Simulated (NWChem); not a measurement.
Species: C3H5N2 cation; SMILES c1c[nH+]c[nH]1

```xyz
10

C     -0.6820     0.0000    -0.9741
C      0.6820     0.0000    -0.9741
N      1.0700     0.0000     0.3438
C      0.0000     0.0000     1.1335
N     -1.0700     0.0000     0.3438
H     -1.3935     0.0000    -1.7963
H      1.3935     0.0000    -1.7963
H      2.0316     0.0000     0.6773
H      0.0000     0.0000     2.2223
H     -2.0316     0.0000     0.6773
```
Atoms are numbered in this order, from 1.

All runs: NWChem. Pople sets run with spherical d functions. Geometry: optimised at PBE0/def2-SVP. B3LYP is NWChem's, with the RPA form of VWN correlation. Atomic charges in e: unrestrained fits to the electrostatic potential beside Mulliken populations; buried atoms are poorly determined by the fit.

For level B3LYP/def2-SVP:

```yaml
Mulliken N3: -0.04
Mulliken C4: 0.19
Mulliken N5: -0.04
```

Estimate the same quantities for level Hartree-Fock/6-31G*.

The Mulliken N3 is -0.71 and the Mulliken C4 is 0.41. The Mulliken N5 is -0.71.
